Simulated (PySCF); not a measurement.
# C₃H₉NSi: core binding energies at several levels of theory, part 3 of 4

PySCF 2.14.0. Atoms count from 0. Earlier steps stand in the parts before.

## Step 7: Core-electron binding energies: HF, X2C

The job: settings as JSON, then the geometry in Å.

```
{"job": {"kind": "xps", "xc": "HF"}, "charge": 0, "multiplicity": 1}
C     -0.850366    -1.129719     0.676242
C     -0.413439     0.290520     0.412387
C     -1.474861     1.331420     0.652185
N      0.736625     0.650689     0.014701
Si     2.199260    -0.201717    -0.371421
H     -1.307754    -1.214822     1.674745
H     -1.628196    -1.418631    -0.050006
H     -0.019069    -1.842127     0.600020
H     -2.390004     1.096392     0.084741
H     -1.758549     1.347017     1.717752
H     -1.101786     2.320842     0.361671
H      2.501723     0.054550    -1.810762
H      2.198867    -1.691846    -0.160117
H      3.293063     0.375082     0.464385
```

With the program's defaults for keys left out, this is: delta-SCF UKS HF, pcX-2 on the ionised atom, pcseg-1 elsewhere, spin-free X2C.

Standard output:

```text
ground state, core basis on atom 0 (C), 150 functions
  cycle   1  E = -462.71878570  |g| = 4.88e-01
  cycle   2  E = -462.78197878  |g| = 2.78e-01
  cycle   3  E = -462.79900768  |g| = 7.83e-02
  cycle   4  E = -462.80123834  |g| = 1.55e-02
  cycle   5  E = -462.80134542  |g| = 5.88e-03
  cycle   6  E = -462.80136701  |g| = 2.60e-03
  cycle   7  E = -462.80137181  |g| = 8.51e-04
  cycle   8  E = -462.80137238  |g| = 1.73e-04
  E(ground) = -462.80137238 Eh
hole in C 1s of atom 0
  cycle   1  E = -451.55780159  |g| = 1.49e+00
  cycle   2  E = -451.91124340  |g| = 7.61e-01
  cycle   3  E = -452.10051144  |g| = 1.26e-01
  cycle   4  E = -452.10653857  |g| = 5.02e-02
  cycle   5  E = -452.10775419  |g| = 1.67e-02
  cycle   6  E = -452.10824376  |g| = 9.35e-03
  cycle   7  E = -452.10845214  |g| = 3.67e-03
  cycle   8  E = -452.10848285  |g| = 1.69e-03
  cycle   9  E = -452.10849220  |g| = 1.37e-03
  cycle  10  E = -452.10849891  |g| = 1.32e-03
  cycle  11  E = -452.10850593  |g| = 1.30e-03
  cycle  12  E = -452.10852161  |g| = 1.28e-03
  cycle  13  E = -452.10859559  |g| = 1.17e-03
  cycle  14  E = -452.10870971  |g| = 1.51e-03
  cycle  15  E = -452.10857944  |g| = 1.76e-03
  cycle  16  E = -452.10870879  |g| = 3.17e-04
  cycle  17  E = -452.10871194  |g| = 2.15e-04
  E(ion) = -452.10871194 Eh   <S^2> = 0.8346   hole on atom = 1.000   binding energy = 290.962 eV
ground state, core basis on atom 1 (C), 150 functions
  cycle   1  E = -462.80827991  |g| = 3.15e-02
  cycle   2  E = -462.80841313  |g| = 6.69e-03
  cycle   3  E = -462.80842249  |g| = 3.49e-03
  cycle   4  E = -462.80842529  |g| = 5.85e-04
  cycle   5  E = -462.80842541  |g| = 2.51e-04
  E(ground) = -462.80842541 Eh
hole in C 1s of atom 1
  cycle   1  E = -451.50017279  |g| = 1.50e+00
  cycle   2  E = -451.73320910  |g| = 9.90e-01
  cycle   3  E = -452.05255983  |g| = 1.90e-01
  cycle   4  E = -452.06856107  |g| = 6.89e-02
  cycle   5  E = -452.07146215  |g| = 3.04e-02
  cycle   6  E = -452.07387603  |g| = 2.62e-02
  cycle   7  E = -452.07625358  |g| = 2.55e-02
  cycle   8  E = -452.07812342  |g| = 2.53e-02
  cycle   9  E = -452.08521944  |g| = 1.71e-02
  cycle  10  E = -452.08694836  |g| = 9.39e-03
  cycle  11  E = -452.08662915  |g| = 9.99e-03
  cycle  12  E = -452.08713214  |g| = 5.06e-03
  cycle  13  E = -452.08724014  |g| = 5.68e-04
  cycle  14  E = -452.08724145  |g| = 1.34e-04
  E(ion) = -452.08724145 Eh   <S^2> = 1.2273   hole on atom = 1.000   binding energy = 291.738 eV
ground state, core basis on atom 2 (C), 150 functions
  cycle   1  E = -462.80144327  |g| = 2.52e-02
  cycle   2  E = -462.80150878  |g| = 5.81e-03
  cycle   3  E = -462.80151612  |g| = 2.64e-03
  cycle   4  E = -462.80151781  |g| = 4.64e-04
  E(ground) = -462.80151781 Eh
hole in C 1s of atom 2
  cycle   1  E = -451.56769161  |g| = 1.49e+00
  cycle   2  E = -451.92836992  |g| = 7.48e-01
  cycle   3  E = -452.11093954  |g| = 1.16e-01
  cycle   4  E = -452.11622724  |g| = 4.39e-02
  cycle   5  E = -452.11718865  |g| = 1.67e-02
  cycle   6  E = -452.11768476  |g| = 9.32e-03
  cycle   7  E = -452.11789303  |g| = 3.57e-03
  cycle   8  E = -452.11792290  |g| = 1.78e-03
  cycle   9  E = -452.11793336  |g| = 1.45e-03
  cycle  10  E = -452.11794141  |g| = 1.39e-03
  cycle  11  E = -452.11794979  |g| = 1.38e-03
  cycle  12  E = -452.11796877  |g| = 1.35e-03
  cycle  13  E = -452.11804972  |g| = 1.21e-03
  cycle  14  E = -452.11816025  |g| = 1.50e-03
  cycle  15  E = -452.11807069  |g| = 1.54e-03
  cycle  16  E = -452.11816449  |g| = 2.33e-04
  cycle  17  E = -452.11816448  |g| = 5.27e-05
  E(ion) = -452.11816448 Eh   <S^2> = 0.8308   hole on atom = 1.000   binding energy = 290.709 eV
ground state, core basis on atom 3 (N), 150 functions
  cycle   1  E = -462.81823729  |g| = 3.66e-02
  cycle   2  E = -462.81840403  |g| = 9.29e-03
  cycle   3  E = -462.81841871  |g| = 5.41e-03
  cycle   4  E = -462.81842495  |g| = 6.91e-04
  cycle   5  E = -462.81842512  |g| = 2.24e-04
  E(ground) = -462.81842512 Eh
hole in N 1s of atom 3
  cycle   1  E = -447.28260158  |g| = 1.85e+00
  cycle   2  E = -447.65480334  |g| = 1.12e+00
  cycle   3  E = -448.00060137  |g| = 1.29e-01
  cycle   4  E = -448.00739625  |g| = 3.43e-02
  cycle   5  E = -448.00826803  |g| = 1.76e-02
  cycle   6  E = -448.00884176  |g| = 8.30e-03
  cycle   7  E = -448.00902556  |g| = 4.35e-03
  cycle   8  E = -448.00907693  |g| = 2.18e-03
  cycle   9  E = -448.00909373  |g| = 7.61e-04
  cycle  10  E = -448.00909560  |g| = 2.31e-04
  E(ion) = -448.00909560 Eh   <S^2> = 0.7945   hole on atom = 1.000   binding energy = 402.982 eV
ground state, core basis on atom 4 (Si), 161 functions
  cycle   1  E = -462.87292632  |g| = 7.49e-02
  cycle   2  E = -462.87316840  |g| = 1.41e-02
  cycle   3  E = -462.87319533  |g| = 8.32e-03
  cycle   4  E = -462.87321012  |g| = 1.09e-03
  cycle   5  E = -462.87321057  |g| = 4.15e-04
  E(ground) = -462.87321057 Eh
hole in Si 1s of atom 4
  cycle   1  E = -393.93197663  |g| = 4.32e+00
  cycle   2  E = -394.87706281  |g| = 1.00e+00
  cycle   3  E = -394.97530406  |g| = 9.75e-02
  cycle   4  E = -394.97837104  |g| = 3.25e-02
  cycle   5  E = -394.97892050  |g| = 6.95e-03
  cycle   6  E = -394.97899167  |g| = 3.34e-03
  cycle   7  E = -394.97901428  |g| = 1.62e-03
  cycle   8  E = -394.97902087  |g| = 8.92e-04
  cycle   9  E = -394.97902274  |g| = 5.55e-04
  cycle  10  E = -394.97902368  |g| = 2.84e-04
  E(ion) = -394.97902368 Eh   <S^2> = 0.7549   hole on atom = 1.000   binding energy = 1847.495 eV
hole in Si 2p of atom 4
  cycle   1  E = -458.64570802  |g| = 1.20e+00
  cycle   2  E = -458.93212610  |g| = 3.98e-01
  cycle   3  E = -458.96231916  |g| = 4.28e-02
  cycle   4  E = -458.96329235  |g| = 2.10e-02
  cycle   5  E = -458.96358927  |g| = 7.00e-03
  cycle   6  E = -458.96368362  |g| = 3.90e-03
  cycle   7  E = -458.96371174  |g| = 1.84e-03
  cycle   8  E = -458.96371834  |g| = 8.22e-04
  cycle   9  E = -458.96372008  |g| = 4.06e-04
  E(ion) = -458.96372008 Eh   <S^2> = 0.7593   hole on atom = 1.002   binding energy = 106.383 eV
  2p3/2 = 106.181 eV   2p1/2 = 106.775 eV
```

Wall time 29 s (1 thread of Arm Neoverse V1, shared host); peak memory 0.54 GiB.

Binding energies by hole, beside the orbital energy of the ground state; the difference holds orbital relaxation and, for a density functional, its self-interaction error:

| hole | stands for | environment | ΔSCF (eV; 2p as the shell's mean) | −ε (eV) | ⟨S²⟩ |
| --- | --- | --- | --- | --- | --- |
| C1s on C0 | C0 | methyl carbon | 290.96 | 306.0 | 0.835 |
| C1s on C1 | C1 | C=N carbon | 291.74 (doubtful) | 307.7 | 1.227 |
| C1s on C2 | C2 | methyl carbon | 290.71 | 305.7 | 0.831 |
| N1s on N3 | N3 | imine nitrogen | 402.98 | 422.8 | 0.794 |
| Si1s on Si4 | Si4 | silicon bonded to N, 3 H | 1847.49 | 1876.0 | 0.755 |
| Si2p on Si4 | Si4 | silicon bonded to N, 3 H | 106.38 | 115.0 | 0.759 |

Doubtful: the ion did not converge, its hole moved, or its ⟨S²⟩ is well above 0.75.

With the spin-orbit splitting: Si4 2p3/2 106.18, 2p1/2 106.78 eV. The table gives each 2p level as the mean over the whole 2p shell (two parts 2p3/2, one part 2p1/2), which differs a little from the single hole in the log.

## Step 8: Core holes by ΔSCF: SCAN, X2C

Settings changed since step 7:

```diff
@@ -1,2 +1,2 @@
-{"job": {"kind": "xps", "xc": "HF"}, "charge": 0, "multiplicity": 1}
+{"job": {"kind": "xps", "basis": "pcX-1"}, "charge": 0, "multiplicity": 1}
 C     -0.850366    -1.129719     0.676242
```

Level: delta-SCF UKS SCAN, pcX-1 on the ionised atom, pcseg-1 elsewhere, spin-free X2C.

Standard output:

```text
ground state, core basis on atom 0 (C), 129 functions
  cycle   1  E = -464.38117459  |g| = 5.57e-01
  cycle   2  E = -464.21508834  |g| = 9.67e-01
  cycle   3  E = -464.44397945  |g| = 2.37e-01
  cycle   4  E = -464.45750781  |g| = 3.59e-02
  cycle   5  E = -464.45782651  |g| = 1.78e-02
  cycle   6  E = -464.45791104  |g| = 5.30e-03
  cycle   7  E = -464.45791880  |g| = 9.75e-04
  cycle   8  E = -464.45791835  |g| = 2.52e-04
  E(ground) = -464.49826022 Eh
hole in C 1s of atom 0
  cycle   1  E = -453.20895927  |g| = 1.50e+00
  cycle   2  E = -452.25807026  |g| = 1.97e+00
  cycle   3  E = -453.56761406  |g| = 6.43e-01
  cycle   4  E = -453.63133591  |g| = 5.29e-01
  cycle   5  E = -453.76622322  |g| = 5.74e-02
  cycle   6  E = -453.76740526  |g| = 2.42e-02
  cycle   7  E = -453.76769627  |g| = 5.07e-03
  cycle   8  E = -453.76771337  |g| = 1.93e-03
  cycle   9  E = -453.76771596  |g| = 1.19e-03
  cycle  10  E = -453.76771863  |g| = 5.28e-04
  cycle  11  E = -453.76771757  |g| = 2.31e-04
  E(ion) = -453.80670796 Eh   <S^2> = 0.7674   hole on atom = 1.000   binding energy = 290.932 eV
ground state, core basis on atom 1 (C), 129 functions
  cycle   1  E = -464.45786791  |g| = 4.71e-02
  cycle   2  E = -464.45725379  |g| = 6.81e-02
  cycle   3  E = -464.45827073  |g| = 1.81e-02
  cycle   4  E = -464.45834142  |g| = 5.53e-03
  cycle   5  E = -464.45834681  |g| = 1.24e-03
  cycle   6  E = -464.45834896  |g| = 2.25e-04
  E(ground) = -464.49867529 Eh
hole in C 1s of atom 1
  cycle   1  E = -453.14980413  |g| = 1.51e+00
  cycle   2  E = -451.05152920  |g| = 2.36e+00
  cycle   3  E = -453.52674794  |g| = 5.79e-01
  cycle   4  E = -453.64831920  |g| = 4.04e-01
  cycle   5  E = -453.69333972  |g| = 2.66e-01
  cycle   6  E = -453.72656191  |g| = 3.28e-02
  cycle   7  E = -453.72732352  |g| = 1.34e-02
  cycle   8  E = -453.72761665  |g| = 7.88e-03
  cycle   9  E = -453.72784432  |g| = 5.84e-03
  cycle  10  E = -453.72796168  |g| = 3.28e-03
  cycle  11  E = -453.72800064  |g| = 1.39e-03
  cycle  12  E = -453.72800324  |g| = 8.29e-04
  cycle  13  E = -453.72800510  |g| = 3.74e-04
  E(ion) = -453.76646818 Eh   <S^2> = 0.8653   hole on atom = 1.000   binding energy = 292.038 eV
ground state, core basis on atom 2 (C), 129 functions
  cycle   1  E = -464.45673382  |g| = 4.41e-02
  cycle   2  E = -464.45607371  |g| = 6.73e-02
  cycle   3  E = -464.45708950  |g| = 1.73e-02
  cycle   4  E = -464.45715426  |g| = 5.16e-03
  cycle   5  E = -464.45715943  |g| = 9.51e-04
  cycle   6  E = -464.45716027  |g| = 1.74e-04
  E(ground) = -464.49814851 Eh
hole in C 1s of atom 2
  cycle   1  E = -453.21510007  |g| = 1.50e+00
  cycle   2  E = -452.46640803  |g| = 1.84e+00
  cycle   3  E = -453.62828153  |g| = 5.54e-01
  cycle   4  E = -453.64783193  |g| = 5.07e-01
  cycle   5  E = -453.77198618  |g| = 5.18e-02
  cycle   6  E = -453.77294429  |g| = 2.44e-02
  cycle   7  E = -453.77324227  |g| = 4.70e-03
  cycle   8  E = -453.77325948  |g| = 2.22e-03
  cycle   9  E = -453.77326239  |g| = 1.27e-03
  cycle  10  E = -453.77326403  |g| = 5.83e-04
  cycle  11  E = -453.77326506  |g| = 3.23e-04
  E(ion) = -453.81314137 Eh   <S^2> = 0.7677   hole on atom = 1.000   binding energy = 290.754 eV
ground state, core basis on atom 3 (N), 129 functions
  cycle   1  E = -464.45823276  |g| = 5.08e-02
  cycle   2  E = -464.45650561  |g| = 9.90e-02
  cycle   3  E = -464.45868269  |g| = 1.74e-02
  cycle   4  E = -464.45875104  |g| = 4.36e-03
  cycle   5  E = -464.45875466  |g| = 7.08e-04
  cycle   6  E = -464.45875586  |g| = 1.57e-04
  E(ground) = -464.49794887 Eh
hole in N 1s of atom 3
  cycle   1  E = -448.90392893  |g| = 1.86e+00
  cycle   2  E = -447.99034845  |g| = 2.19e+00
  cycle   3  E = -449.52418177  |g| = 4.96e-01
  cycle   4  E = -449.60578164  |g| = 1.98e-01
  cycle   5  E = -449.62529915  |g| = 4.72e-02
  cycle   6  E = -449.62645331  |g| = 9.39e-03
  cycle   7  E = -449.62650210  |g| = 4.22e-03
  cycle   8  E = -449.62651216  |g| = 1.96e-03
  cycle   9  E = -449.62651486  |g| = 6.15e-04
  cycle  10  E = -449.62651589  |g| = 1.67e-04
  E(ion) = -449.66488158 Eh   <S^2> = 0.7725   hole on atom = 1.000   binding energy = 403.628 eV
ground state, core basis on atom 4 (Si), 141 functions
  cycle   1  E = -464.55514448  |g| = 1.85e-01
  cycle   2  E = -464.55336367  |g| = 1.01e-01
  cycle   3  E = -464.55073377  |g| = 1.44e-01
  cycle   4  E = -464.55563856  |g| = 1.12e-02
  cycle   5  E = -464.55565960  |g| = 4.80e-03
  cycle   6  E = -464.55566486  |g| = 3.31e-04
  E(ground) = -464.55455244 Eh
hole in Si 1s of atom 4
  cycle   1  E = -395.63038448  |g| = 4.35e+00
  cycle   2  E = -395.75061914  |g| = 2.09e+00
  cycle   3  E = -396.28469187  |g| = 8.13e-01
  cycle   4  E = -396.60636133  |g| = 3.75e-01
  cycle   5  E = -396.67384732  |g| = 1.55e-01
  cycle   6  E = -396.68288545  |g| = 7.32e-02
  cycle   7  E = -396.68521516  |g| = 2.16e-02
  cycle   8  E = -396.68549104  |g| = 4.04e-03
  cycle   9  E = -396.68549679  |g| = 1.77e-03
  cycle  10  E = -396.68549938  |g| = 2.44e-04
  E(ion) = -396.69291517 Eh   <S^2> = 0.7523   hole on atom = 1.000   binding energy = 1846.609 eV
hole in Si 2p of atom 4
  cycle   1  E = -460.28763635  |g| = 1.23e+00
  cycle   2  E = -460.15210484  |g| = 1.08e+00
  cycle   3  E = -460.54209703  |g| = 3.28e-01
  cycle   4  E = -460.60054882  |g| = 1.22e-01
  cycle   5  E = -460.60715880  |g| = 5.38e-02
  cycle   6  E = -460.60821233  |g| = 2.74e-02
  cycle   7  E = -460.60858934  |g| = 4.01e-03
  cycle   8  E = -460.60859795  |g| = 1.74e-03
  cycle   9  E = -460.60859832  |g| = 2.99e-04
  E(ion) = -460.61906961 Eh   <S^2> = 0.7517   hole on atom = 1.002   binding energy = 107.090 eV
  2p3/2 = 106.862 eV   2p1/2 = 107.483 eV
```

It took 35 s on 1 thread of Arm Neoverse V1, shared host; peak memory 0.53 GiB.

The holes in one table. −ε is the ground-state orbital energy:

| hole | stands for | environment | ΔSCF (eV; 2p as the shell's mean) | −ε (eV) | ⟨S²⟩ |
| --- | --- | --- | --- | --- | --- |
| C1s on C0 | C0 | methyl carbon | 290.93 | 273.7 | 0.767 |
| C1s on C1 | C1 | C=N carbon | 292.04 (doubtful) | 275.3 | 0.865 |
| C1s on C2 | C2 | methyl carbon | 290.75 | 273.5 | 0.768 |
| N1s on N3 | N3 | imine nitrogen | 403.63 | 385.1 | 0.772 |
| Si1s on Si4 | Si4 | silicon bonded to N, 3 H | 1846.61 | 1793.4 | 0.752 |
| Si2p on Si4 | Si4 | silicon bonded to N, 3 H | 107.07 | 96.2 | 0.752 |

Doubtful: the ion did not converge, its hole moved, or its ⟨S²⟩ is well above 0.75.

With the spin-orbit splitting: Si4 2p3/2 106.86, 2p1/2 107.48 eV. The table gives each 2p level as the mean over the whole 2p shell (two parts 2p3/2, one part 2p1/2), which differs a little from the single hole in the log.

[end of part 3 of 4]
